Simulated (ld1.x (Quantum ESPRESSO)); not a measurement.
# An ultrasoft potential for Se, from input to tests

Do these settings give a usable potential? It is generated, then checked for transferability, scattering, ghosts and hardness.

The numbers are computed with ld1.x (Quantum ESPRESSO) 7.5 (PBE, scalar-relativistic, spin-unpolarised reference atom).

### Step 1. Settings

The settings as typed:

| Item | Value |
| --- | --- |
| element | selenium (Se, Z = 34) |
| type | ultrasoft |
| frozen core | [Ar] 3d10 |
| valence charge | 6 |
| reference configuration | 4s1.5 4p4.5 |
| partial waves | 4s (bound): rcut 1.00, rcutus 1.35 bohr; 4s channel at 3.9 Ry: rcut 1.00, rcutus 1.35 bohr; 4p (bound): rcut 1.05, rcutus 1.35 bohr; 4p channel at 0.3 Ry: rcut 1.05, rcutus 1.35 bohr |
| local potential | all-electron potential smoothed inside 1.10 bohr (lloc = -1) |
| core correction | not asked for |
| augmentation charge | built from norm-conserving waves at rcut, not smoothed further |

### Step 2. Generating the potential

Se.in

```
 &input
   title='Se', zed=34., rel=1, dft='PBE', iswitch=3,
   config='[Ar] 3d10 4s1.5 4p4.5',
   nld=2, rlderiv=1.50, eminld=-3.0, emaxld=5.0, deld=0.02
 /
 &inputp
   pseudotype=3, tm=.true., lloc=-1, rcloc=1.10,
   nlcc=.false.,
   file_pseudopw='Se.UPF', file_wfcaegen='ae.wfc', file_wfcncgen='nc.wfc', file_beta='beta', file_chi='chi', file_wfcusgen='us.wfc'
 /
4
4S  1  0   1.50   0.00  1.00  1.35  0.0
4S  1  0   0.00   3.90  1.00  1.35  0.0
4P  2  1   4.50   0.00  1.05  1.35  0.0
4P  2  1   0.00   0.30  1.05  1.35  0.0
 &test
   configts(1)='4s1.5 4p4.5'
 /
```

On the command line:

```console
$ ld1.x < Se.in > Se.out
```

Output in Se.out (without the banner and most projector matrices):

```text
     Program LD1 v.7.5
     --------------------------- All-electron run ----------------------------

     Se
     scalar relativistic calculation

     atomic number is 34.00
     dft =PBE   lsd =0 sic =0 latt =0  beta=0.20 tr2=1.0E-14
     Exchange-correlation= PBE
                           (   1   4   3   4   0   0   0)
     mesh =1211 r(mesh) =  99.34906 a.u. xmin = -7.00 dx = 0.01250
     1 Ry =  13.60569312 eV, c = 137.03599908

     n l     nl                  e(Ry)          e(Ha)          e(eV)
     1 0     1S 1( 2.00)      -919.1726      -459.5863    -12505.9799
     2 0     2S 1( 2.00)      -118.1869       -59.0935     -1608.0149
     2 1     2P 1( 6.00)      -103.9585       -51.9792     -1414.4271
     3 0     3S 1( 2.00)       -15.7537        -7.8769      -214.3406
     3 1     3P 1( 6.00)       -11.3044        -5.6522      -153.8036
     3 2     3D 1(10.00)        -3.9638        -1.9819       -53.9305
     4 0     4S 1( 1.50)        -1.3015        -0.6507       -17.7075
     4 1     4P 1( 4.50)        -0.5016        -0.2508        -6.8246

     final scf error:  3.1E-15 reached in  35 iterations

     Etot =   -4859.532954 Ry,   -2429.766477 Ha,  -66117.314095 eV

     Ekin =    4958.789019 Ry,    2479.394509 Ha,   67467.761649 eV
     Encl =  -11713.532802 Ry,   -5856.766401 Ha, -159370.732689 eV
     Eh   =    2070.759498 Ry,    1035.379749 Ha,   28174.118265 eV
     Exc  =    -175.548669 Ry,     -87.774335 Ha,   -2388.461319 eV

     normalization and overlap integrals

     s(1S/1S) =  1.000000  <r> =   0.0441  <r2> =    0.0026  r(max) =   0.0287
     s(2S/2S) =  1.000000  <r> =   0.1959  <r2> =    0.0453  r(max) =   0.1651
     s(2P/2P) =  1.000000  <r> =   0.1711  <r2> =    0.0359  r(max) =   0.1318
     s(3S/3S) =  1.000000  <r> =   0.5740  <r2> =    0.3793  r(max) =   0.5021
     s(3P/3P) =  1.000000  <r> =   0.5895  <r2> =    0.4077  r(max) =   0.5021
     s(3D/3D) =  1.000000  <r> =   0.6301  <r2> =    0.4966  r(max) =   0.4544
     s(4S/4S) =  1.000000  <r> =   1.7868  <r2> =    3.6697  r(max) =   1.5085
     s(4P/4P) =  1.000000  <r> =   2.2769  <r2> =    6.1269  r(max) =   1.7970

     ------------------------ End of All-electron run ------------------------

     --------------------- Generating US pseudopotential ---------------------

      Generating local potential from pseudized AE potential:
      Matching radius rcloc =   1.1000

      Local pseudo, rcloc= 1.104 Estimated cut-off energy=    20.23 Ry

      Wfc   4S  rcut= 0.999  Using Troullier-Martins method
      Wfc-us  4S rcutus= 1.348  Estimated cut-off energy=    23.34 Ry

      Wfc   4S  rcut= 0.999  Using Troullier-Martins method
      Wfc-us  4S rcutus= 1.348  Estimated cut-off energy=    31.32 Ry

      Wfc   4P  rcut= 1.050  Using Troullier-Martins method
      Wfc-us  4P rcutus= 1.348  Estimated cut-off energy=    38.64 Ry

      Wfc   4P  rcut= 1.050  Using Troullier-Martins method
      Wfc-us  4P rcutus= 1.348  Estimated cut-off energy=    39.53 Ry

     ------------------- End of pseudopotential generation -------------------

     [... the all-electron block is printed once more ...]


     Computing logarithmic derivative in   1.49917
     Computing logarithmic derivative in   1.49917
     Computing the partial wave expansion
     R is outside the sphere for l=    0 j= 0.00
     R is outside the sphere for l=    0 j= 0.00
     R is outside the sphere for l=    1 j= 0.00
     R is outside the sphere for l=    1 j= 0.00

     ---------------------- Testing the pseudopotential ----------------------

     Se
     scalar relativistic calculation

     atomic number is 34.00   valence charge is  6.00
     dft =PBE   lsd =0 sic =0 latt =0  beta=0.20 tr2=1.0E-14
     mesh =1211 r(mesh) =  99.34906 xmin = -7.00 dx = 0.01250

     n l     nl             e AE (Ry)        e PS (Ry)    De AE-PS (Ry)
     1 0     4S   1( 1.50)       -1.30148       -1.30149        0.00001
     2 1     4P   1( 4.50)       -0.50160       -0.50159       -0.00000

     eps = 3.7E-16  iter =  4

     Etot =   -4859.532954 Ry,   -2429.766477 Ha,  -66117.314095 eV
     Etotps =   -18.264331 Ry,      -9.132165 Ha,    -248.498877 eV

     Ekin =       6.344072 Ry,       3.172036 Ha,      86.315495 eV
     Encl =     -42.807888 Ry,     -21.403944 Ha,    -582.430990 eV
     Ehrt =      15.192607 Ry,       7.596304 Ha,     206.705955 eV
     Ecxc =      -3.919612 Ry,      -1.959806 Ha,     -53.329041 eV
     Epseu=       6.926490 Ry,       3.463245 Ha,      94.239704 eV

     ---------------------- End of pseudopotential test ----------------------
```

Run time: 1.7 s. Hardware: 1 thread of Neoverse-V1, shared host. This counts the later configuration tests of the new file too.

Partial waves on a coarse radial grid (AE all-electron, PS pseudo):

| r (bohr) | 4s AE | 4s PS |
| --- | --- | --- |
| 0.068 | 0.0664 | 0.0086 |
| 0.135 | 0.2512 | 0.0187 |
| 0.202 | 0.1065 | 0.0319 |
| 0.270 | -0.1352 | 0.0500 |
| 0.338 | -0.3192 | 0.0738 |
| 0.405 | -0.4001 | 0.1038 |
| 0.473 | -0.3889 | 0.1411 |
| 0.540 | -0.3114 | 0.1847 |
| 0.608 | -0.1915 | 0.2355 |
| 0.675 | -0.0539 | 0.2911 |
| 0.742 | 0.0884 | 0.3511 |
| 0.810 | 0.2274 | 0.4150 |
| 0.878 | 0.3549 | 0.4802 |
| 0.945 | 0.4658 | 0.5438 |
| 1.013 | 0.5623 | 0.6059 |
| 1.080 | 0.6412 | 0.6627 |
| 1.148 | 0.7057 | 0.7142 |
| 1.215 | 0.7550 | 0.7574 |
| 1.283 | 0.7921 | 0.7923 |
| 1.350 | 0.8171 | 0.8171 |
| 1.418 | 0.8324 | 0.8324 |
| 1.485 | 0.8386 | 0.8386 |
| 1.553 | 0.8374 | 0.8374 |
| 1.620 | 0.8298 | 0.8298 |
| 1.688 | 0.8169 | 0.8169 |
| 1.755 | 0.7997 | 0.7997 |

### Step 3. Transferability test

Se.test.in

```
 &input
   title='Se', zed=34., rel=1, dft='PBE', iswitch=2,
   config='[Ar] 3d10 4s1.5 4p4.5'
 /
 &test
   file_pseudo='Se.UPF', nconf=8,
   configts(1)='4s1.5 4p4.5',
   configts(2)='4s2 4p4',
   configts(3)='4s2 4p3',
   configts(4)='4s2 4p2',
   configts(5)='4s0 4p6',
   configts(6)='4s2 4p3.5',
   configts(7)='4s1 4p4',
   configts(8)='4s2 4p4.3'
 /
```

On the command line:

```console
$ ld1.x < Se.test.in > Se.test.out
```

Se.test.out, the pseudopotential blocks:

```text
     ---------------------- Testing the pseudopotential ----------------------

     Se
     scalar relativistic calculation

     atomic number is 34.00   valence charge is  6.00
     dft =PBE   lsd =0 sic =0 latt =0  beta=0.20 tr2=1.0E-14
     mesh =1211 r(mesh) =  99.34906 xmin = -7.00 dx = 0.01250

     n l     nl             e AE (Ry)        e PS (Ry)    De AE-PS (Ry)
     1 0     4S   1( 1.50)       -1.30148       -1.30149        0.00001
     2 1     4P   1( 4.50)       -0.50160       -0.50159       -0.00000

     eps = 3.7E-16  iter =  4

     Etot =   -4859.532954 Ry,   -2429.766477 Ha,  -66117.314095 eV
     Etotps =   -18.264331 Ry,      -9.132165 Ha,    -248.498877 eV

     Ekin =       6.344072 Ry,       3.172036 Ha,      86.315495 eV
     Encl =     -42.807888 Ry,     -21.403944 Ha,    -582.430990 eV
     Ehrt =      15.192607 Ry,       7.596304 Ha,     206.705955 eV
     Ecxc =      -3.919612 Ry,      -1.959806 Ha,     -53.329041 eV
     Epseu=       6.926490 Ry,       3.463245 Ha,      94.239704 eV

     ---------------------- End of pseudopotential test ----------------------

     ---------------------- Testing the pseudopotential ----------------------

     Se
     [...]
     n l     nl             e AE (Ry)        e PS (Ry)    De AE-PS (Ry)
     1 0     4S   1( 2.00)       -1.27058       -1.27182        0.00124
     2 1     4P   1( 4.00)       -0.47858       -0.47829       -0.00029

     eps = 5.7E-15  iter = 13

     Etot =   -4859.930912 Ry,   -2429.965456 Ha,  -66122.728588 eV
     Etotps =   -18.662736 Ry,      -9.331368 Ha,    -253.919453 eV
     dEtot_ae =      -0.397958 Ry
     dEtot_ps =      -0.398405 Ry,   Delta E=       0.000447 Ry

     [...]
     ---------------------- End of pseudopotential test ----------------------

     ---------------------- Testing the pseudopotential ----------------------

     Se
     [...]
     n l     nl             e AE (Ry)        e PS (Ry)    De AE-PS (Ry)
     1 0     4S   1( 2.00)       -1.97407       -1.97673        0.00266
     2 1     4P   1( 3.00)       -1.13236       -1.13264        0.00028

     eps = 1.5E-15  iter = 15

     Etot =   -4859.133820 Ry,   -2429.566910 Ha,  -66111.883602 eV
     Etotps =   -17.865609 Ry,      -8.932805 Ha,    -243.074000 eV
     dEtot_ae =       0.399134 Ry
     dEtot_ps =       0.398721 Ry,   Delta E=       0.000413 Ry

     [...]
     ---------------------- End of pseudopotential test ----------------------

     ---------------------- Testing the pseudopotential ----------------------

     Se
     [...]
     n l     nl             e AE (Ry)        e PS (Ry)    De AE-PS (Ry)
     1 0     4S   1( 2.00)       -2.76610       -2.77169        0.00559  !
     2 1     4P   1( 2.00)       -1.87154       -1.87347        0.00192

     eps = 8.9E-15  iter = 15

     Etot =   -4857.638255 Ry,   -2428.819128 Ha,  -66091.535400 eV
     Etotps =   -16.368793 Ry,      -8.184396 Ha,    -222.708768 eV
     dEtot_ae =       1.894699 Ry
     dEtot_ps =       1.895538 Ry,   Delta E=      -0.000839 Ry

     [...]
     ---------------------- End of pseudopotential test ----------------------

     ---------------------- Testing the pseudopotential ----------------------

     Se
     [...]
     n l     nl             e AE (Ry)        e PS (Ry)    De AE-PS (Ry)
     1 0     4S   1( 0.00)       -1.38798       -1.38119       -0.00679  !
     2 1     4P   1( 6.00)       -0.56637       -0.56656        0.00018

     eps = 8.9E-15  iter = 12

     Etot =   -4858.316587 Ry,   -2429.158293 Ha,  -66100.764575 eV
     Etotps =   -17.053684 Ry,      -8.526842 Ha,    -232.027193 eV
     dEtot_ae =       1.216367 Ry
     dEtot_ps =       1.210646 Ry,   Delta E=       0.005721 Ry

     [...]
     ---------------------- End of pseudopotential test ----------------------

     ---------------------- Testing the pseudopotential ----------------------

     Se
     [...]
     n l     nl             e AE (Ry)        e PS (Ry)    De AE-PS (Ry)
     1 0     4S   1( 2.00)       -1.60936       -1.61113        0.00177
     2 1     4P   1( 3.50)       -0.79310       -0.79297       -0.00013

     eps = 3.8E-15  iter = 20

     Etot =   -4859.614169 Ry,   -2429.807084 Ha,  -66118.419074 eV
     Etotps =   -18.346055 Ry,      -9.173028 Ha,    -249.610801 eV
     dEtot_ae =      -0.081214 Ry
     dEtot_ps =      -0.081725 Ry,   Delta E=       0.000510 Ry

     [...]
     ---------------------- End of pseudopotential test ----------------------

     ---------------------- Testing the pseudopotential ----------------------

     Se
     [...]
     n l     nl             e AE (Ry)        e PS (Ry)    De AE-PS (Ry)
     1 0     4S   1( 1.00)       -2.03685       -2.03595       -0.00089
     2 1     4P   1( 4.00)       -1.18268       -1.18377        0.00109

     eps = 4.1E-15  iter = 20

     Etot =   -4858.285861 Ry,   -2429.142930 Ha,  -66100.346523 eV
     Etotps =   -17.017068 Ry,      -8.508534 Ha,    -231.529010 eV
     dEtot_ae =       1.247094 Ry
     dEtot_ps =       1.247262 Ry,   Delta E=      -0.000169 Ry

     [...]
     ---------------------- End of pseudopotential test ----------------------

     ---------------------- Testing the pseudopotential ----------------------

     Se
     [...]
     n l     nl             e AE (Ry)        e PS (Ry)    De AE-PS (Ry)
     1 0     4S   1( 2.00)       -1.08231       -1.08339        0.00108
     2 1     4P   1( 4.30)       -0.30396       -0.30368       -0.00028

     eps = 6.9E-16  iter = 13

     Etot =   -4860.047981 Ry,   -2430.023990 Ha,  -66124.321392 eV
     Etotps =   -18.779737 Ry,      -9.389868 Ha,    -255.511336 eV
     dEtot_ae =      -0.515027 Ry
     dEtot_ps =      -0.515406 Ry,   Delta E=       0.000379 Ry

     [...]
     ---------------------- End of pseudopotential test ----------------------
```

Energies count from the reference configuration 4s1.5 4p4.5; the error is all-electron less pseudo.

```csv
valence configuration,charge,ΔE all-electron (eV),error AE − PS (meV)
4s2 4p4,0,-5.414,+6.1
4s2 4p3,+1,5.430,+5.6
4s2 4p2,+2,25.779,-11
4s0 4p6,0,16.550,+78
4s2 4p3.5,+0.5,-1.105,+6.9
4s1 4p4,+1,16.968,-2.3
4s2 4p4.3,-0.3,-7.007,+5.2
```

### Step 4. Scattering by logarithmic derivatives

Taken from the files of the generation run. The phase is arctan(r·u′/u) with u = r·R, unwrapped, with energies in Ry. A pole is an energy at which the radial function vanishes at the test radius. The pseudo phase is shifted by a multiple of π to meet the all-electron one at the reference energy. Levels narrower than the energy grid can be missing from the poles. The last column is the largest difference on the grid between −1 and +1 Ry.

```tsv
channel	radius (bohr)	reference (Ry)	poles AE	poles PS	window around the reference with phases within 0.05 rad (Ry)	largest difference near zero (rad)
s	1.50	-1.30	none	-2.95	above -2.8	0.001
p	1.50	-0.50	none	none	the whole range	0.000
```

Phases (rad) along the scan:

```
E (Ry)    s AE    s PS    p AE    p PS
 -3.00   0.856   3.894   1.106   1.112
 -2.52   0.717   0.726   1.057   1.059
 -2.04   0.517   0.519   0.993   0.994
 -1.56   0.235   0.235   0.909   0.910
 -1.08  -0.121  -0.121   0.795   0.795
 -0.60  -0.480  -0.479   0.634   0.634
 -0.12  -0.768  -0.767   0.406   0.406
  0.36  -0.973  -0.972   0.098   0.098
  0.84  -1.116  -1.115  -0.257  -0.257
  1.32  -1.218  -1.217  -0.584  -0.585
  1.80  -1.293  -1.292  -0.834  -0.835
  2.28  -1.351  -1.350  -1.012  -1.013
  2.76  -1.396  -1.396  -1.138  -1.139
  3.24  -1.433  -1.433  -1.229  -1.230
  3.72  -1.464  -1.464  -1.298  -1.299
  4.20  -1.490  -1.490  -1.352  -1.353
  4.68  -1.513  -1.513  -1.395  -1.395
```

### Step 5. Plane-wave convergence, by spherical Bessel functions

This step uses the generator's waves and projectors in a separate script. Basis: spherical Bessel functions vanishing at 20 bohr, q² up to the cutoff; potential fixed at the reference.

All-electron valence levels (Ry): 4s -1.3015, 4p -0.5016. The lowest levels of each channel (Ry) by cutoff; the last column sums, over occupied levels, occupation times the distance from the level at 400 Ry. A positive value at high cutoff is not a bound level.

| cutoff (Ry) | s #1 | s #2 | p #1 | p #2 | d #1 | f #1 | Σ f·Δε (mRy) |
| --- | --- | --- | --- | --- | --- | --- | --- |
| 8 | -1.2434 | -0.0329 | -0.5054 | 0.0280 | 0.0645 | 0.1161 | 101.1 |
| 15 | -1.2905 | -0.0353 | -0.5073 | 0.0279 | 0.0617 | 0.1161 | 38.8 |
| 25 | -1.3016 | -0.0361 | -0.5099 | 0.0261 | 0.0549 | 0.1161 | 35.9 |
| 45 | -1.5532 | -1.2983 | -3.2287 | -0.5020 | 0.0392 | 0.1161 | 4.8 |
| 60 | -1.9609 | -1.3003 | -3.5415 | -0.5021 | 0.0349 | 0.1161 | 1.2 |
| 70 | -2.0364 | -1.3007 | -3.5945 | -0.5021 | 0.0341 | 0.1161 | 0.6 |
| 90 | -2.0733 | -1.3010 | -3.6116 | -0.5021 | 0.0337 | 0.1161 | 0.2 |
| 400 | -2.0801 | -1.3010 | -3.6151 | -0.5021 | 0.0336 | 0.1161 | 0.0 |

The sum stays within 10 mRy from 45 Ry and within 1 mRy from 70 Ry. The sum leaves out empty levels, which can need more. Ghost test: ghost states, bound below the all-electron valence or empty levels of the same l: p at -49.2 eV, s at -28.3 eV.

### Step 6. What came out

| quantity | value |
| --- | --- |
| cutoffs for 10 and 1 mRy, occupied levels | 45 Ry and 70 Ry |
| bound ghosts | p at -49.19 eV, s at -28.30 eV |
| largest test error (AE − PS) | +78 meV, for 4s0 4p6 |
| largest phase difference near zero energy, channels read | 0.001 rad |
| lowest eigenvalue of the overlap (Bessel basis) | 0.683 (s) |

**Reading.** It has a bound ghost (p, s), a state that the atom doesn't have, and that rules the file out. By total energies transferability is fair: the largest error is 78 meV on 16.5 eV, for 4s0 4p6. It counts as of middling hardness, with 45 Ry needed at the looser tolerance. The slowest occupied level is 4s: taken alone it needs 55 Ry to come within 1 mRy, against 35 Ry for 4p. Near zero energy the phases of the channels with partial waves agree within 0.001 rad. The pseudo curves have a pole with no partner nearby in the atom's: s at -2.95 Ry.
